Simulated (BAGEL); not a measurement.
**C2H5BO (SMILES B/C=C/O): HF/6-31G(d) (density fitting with qzvpp-jkfit, spherical functions)**

What is the vertical singlet–triplet gap of C2H5BO at HF/6-31G* (density fitting with qzvpp-jkfit, spherical functions)? 

The calculation is run with BAGEL 1.2.2.

### Step 1. Starting point

C2H5BO has 9 atoms, charge 0, and is taken as a singlet. As SMILES, `B/C=C/O`. The coordinates come from a PBE0-D4/def2-TZVP relaxation. This is a higher conformer, about 8 kJ/mol above the lowest found by a separate search.

Bond lengths: B1–C2 1.510 Å, C2–C3 1.345 Å, C3–O4 1.336 Å, B1–H5 1.197 Å, B1–H6 1.201 Å, C2–H7 1.087 Å, C3–H8 1.089 Å, O4–H9 0.961 Å. Angles: B1–C2–C3 118.3°, C2–C3–O4 123.3°, B1–C2–H7 124.4°, C3–C2–H7 117.3°, C2–B1–H5 122.1°, C2–B1–H6 119.0°, C2–C3–H8 120.7°, O4–C3–H8 116.1°, C3–O4–H9 110.4°, H5–B1–H6 118.9°.

### Step 2. The energy at HF/6-31G(d) (density fitting with qzvpp-jkfit, spherical functions)

The input, input.json:

```json
{ "bagel": [

{
  "title": "molecule",
  "basis": "6-31gs.json",
  "df_basis": "qzvpp-jkfit",
  "angstrom": true,
  "geometry": [
    { "atom": "B", "xyz": [   -0.282800,    0.909000,   -1.314600 ] },
    { "atom": "C", "xyz": [    0.540200,    0.034200,   -0.399500 ] },
    { "atom": "C", "xyz": [   -0.034800,   -0.431600,    0.724200 ] },
    { "atom": "O", "xyz": [    0.600200,   -1.212400,    1.603600 ] },
    { "atom": "H", "xyz": [    0.160100,    1.360100,   -2.331100 ] },
    { "atom": "H", "xyz": [   -1.418300,    1.160500,   -1.013000 ] },
    { "atom": "H", "xyz": [    1.573400,   -0.248500,   -0.585700 ] },
    { "atom": "H", "xyz": [   -1.067600,   -0.181900,    0.964200 ] },
    { "atom": "H", "xyz": [    0.018100,   -1.435700,    2.334900 ] }
  ]
},
{ "title": "hf" },
{ "title": "print", "file": "orbitals.molden", "orbitals": true }

]}
```

The basis set 6-31G* is read from a file made from the Basis Set Exchange's data (not shown).

Command:

```console
$ BAGEL_NUM_THREADS=1 BAGEL input.json > input.out
```

Output:

```text
* using 1 threads per process

  ===============================================================
  ===============================================================

  *** Geometry ***

  { "atom" : "B", "xyz" : [     -0.534415,      1.717761,     -2.484234 ] },
  { "atom" : "C", "xyz" : [      1.020830,      0.064629,     -0.754946 ] },
  { "atom" : "C", "xyz" : [     -0.065762,     -0.815606,      1.368540 ] },
  { "atom" : "O", "xyz" : [      1.134214,     -2.291104,      3.030365 ] },
  { "atom" : "H", "xyz" : [      0.302545,      2.570217,     -4.405141 ] },
  { "atom" : "H", "xyz" : [     -2.680199,      2.193027,     -1.914293 ] },
  { "atom" : "H", "xyz" : [      2.973295,     -0.469597,     -1.106813 ] },
  { "atom" : "H", "xyz" : [     -2.017472,     -0.343741,      1.822074 ] },
  { "atom" : "H", "xyz" : [      0.034204,     -2.713080,      4.412322 ] },

  Number of auxiliary basis functions:      392

  Since a DF basis is specified, we compute 2- and 3-index integrals:
    o Being stored without compression. Storage requirement is 0.014 GB

  Number of basis functions:       66
  Number of electrons      :       30

    * METHOD: MOLECULE                             0.14

  *** RHF ***

  === Nuclear Repulsion ===
   101.8530822431

      * DIIS with orbital gradients will be used.

  === RHF iteration (6-31gs.json) ===
      0       -178.00162112          0.02101064           0.03
      1       -178.11760972          0.01055672           0.03
      2       -178.14894449          0.00223480           0.03
      3       -178.15077154          0.00055859           0.03
      4       -178.15090151          0.00017512           0.03
      5       -178.15091999          0.00006316           0.03
      6       -178.15092378          0.00003759           0.03
      7       -178.15092478          0.00000852           0.03
      8       -178.15092483          0.00000351           0.03
      9       -178.15092484          0.00000159           0.03
     10       -178.15092484          0.00000059           0.03
     11       -178.15092484          0.00000022           0.03
     12       -178.15092484          0.00000009           0.03
     13       -178.15092484          0.00000004           0.03
     14       -178.15092484          0.00000001           0.03
     15       -178.15092484          0.00000001           0.03
    * SCF iteration converged.

    * Permanent dipole moment:
           (    0.559213,     0.403656,    -1.012063) a.u.

    * METHOD: HF                                   0.52

    * METHOD: PRINT                                0.01

  ===============================================================
```

Run time: 0.81 s. Hardware: 1 thread of Arm Neoverse V1, shared host.

### Step 3. The triplet, same level

The input, job.json:

```json
{ "bagel" : [

{
  "title" : "molecule",
  "basis" : "6-31gs.json",
  "df_basis" : "qzvpp-jkfit",
  "angstrom" : true,
  "geometry" : [
    { "atom" : "B", "xyz" : [   -0.282800,    0.909000,   -1.314600 ] },
    { "atom" : "C", "xyz" : [    0.540200,    0.034200,   -0.399500 ] },
    { "atom" : "C", "xyz" : [   -0.034800,   -0.431600,    0.724200 ] },
    { "atom" : "O", "xyz" : [    0.600200,   -1.212400,    1.603600 ] },
    { "atom" : "H", "xyz" : [    0.160100,    1.360100,   -2.331100 ] },
    { "atom" : "H", "xyz" : [   -1.418300,    1.160500,   -1.013000 ] },
    { "atom" : "H", "xyz" : [    1.573400,   -0.248500,   -0.585700 ] },
    { "atom" : "H", "xyz" : [   -1.067600,   -0.181900,    0.964200 ] },
    { "atom" : "H", "xyz" : [    0.018100,   -1.435700,    2.334900 ] }
  ]
},
{ "title" : "uhf", "charge" : 0, "nopen" : 2 },
{ "title" : "print", "file" : "orbitals.molden", "orbitals" : true }

]}
```

The basis set 6-31G* is read from a file made from the Basis Set Exchange's data (not shown).

Command:

```console
$ BAGEL_NUM_THREADS=1 BAGEL job.json > job.out
```

Output:

```text
* using 1 threads per process

  ===============================================================
  ===============================================================

  *** Geometry ***

  { "atom" : "B", "xyz" : [     -0.534415,      1.717761,     -2.484234 ] },
  { "atom" : "C", "xyz" : [      1.020830,      0.064629,     -0.754946 ] },
  { "atom" : "C", "xyz" : [     -0.065762,     -0.815606,      1.368540 ] },
  { "atom" : "O", "xyz" : [      1.134214,     -2.291104,      3.030365 ] },
  { "atom" : "H", "xyz" : [      0.302545,      2.570217,     -4.405141 ] },
  { "atom" : "H", "xyz" : [     -2.680199,      2.193027,     -1.914293 ] },
  { "atom" : "H", "xyz" : [      2.973295,     -0.469597,     -1.106813 ] },
  { "atom" : "H", "xyz" : [     -2.017472,     -0.343741,      1.822074 ] },
  { "atom" : "H", "xyz" : [      0.034204,     -2.713080,      4.412322 ] },

  Number of auxiliary basis functions:      392

  Since a DF basis is specified, we compute 2- and 3-index integrals:
    o Being stored without compression. Storage requirement is 0.014 GB

  Number of basis functions:       66
  Number of electrons      :       30

    * METHOD: MOLECULE                             0.14

  *** Open-shell HF ***

  === Nuclear Repulsion ===
   101.8530822431

      * DIIS with orbital gradients will be used.

  === UHF iteration (6-31gs.json) ===
      0       -177.89613579          0.03750760           0.05
      1       -178.00653873          0.01845607           0.05
      2       -178.02626668          0.01158344           0.05
      3       -178.03691871          0.00158012           0.05
      4       -178.03849316          0.00087080           0.05
      5       -178.03913174          0.00060067           0.05
      6       -178.03974781          0.00021101           0.05
      7       -178.03980189          0.00012956           0.05
      8       -178.03982130          0.00004125           0.05
      9       -178.03982275          0.00001697           0.05
     10       -178.03982304          0.00000766           0.05
     11       -178.03982317          0.00000395           0.05
     12       -178.03982321          0.00000184           0.05
     13       -178.03982321          0.00000052           0.05
     14       -178.03982321          0.00000023           0.05
     15       -178.03982321          0.00000007           0.05
     16       -178.03982321          0.00000004           0.05
     17       -178.03982321          0.00000002           0.05
     18       -178.03982321          0.00000001           0.05
    * SCF iteration converged.

    * S^2 (UHF) is 2.0151

    * Permanent dipole moment:
           (    0.186615,     0.499919,    -0.935635) a.u.

    * METHOD: UHF                                  1.07

    * METHOD: PRINT                                0.01

  ===============================================================
```

Wall time 1.4 s (1 thread of Arm Neoverse V1, shared host).

### Step 4. Summary of results

Level: HF/6-31G* (density fitting with qzvpp-jkfit, spherical functions).

| quantity | value |
| --- | --- |
| singlet: total energy | -178.15092 Eh |
| singlet: dipole moment | 3.11 D |
| singlet: HOMO energy | -9.63 eV |
| singlet: LUMO energy | 2.78 eV |
| singlet: HOMO–LUMO gap | 12.40 eV |
| triplet: total energy | -178.03982 Eh |
| triplet: dipole moment | 2.74 D |
| triplet: ⟨S²⟩ | 2.015 |
| vertical energy of the triplet above the singlet | 3.023 eV |

**Reading.** At this shape the triplet lies 3.02 eV (292 kJ/mol) above the singlet.
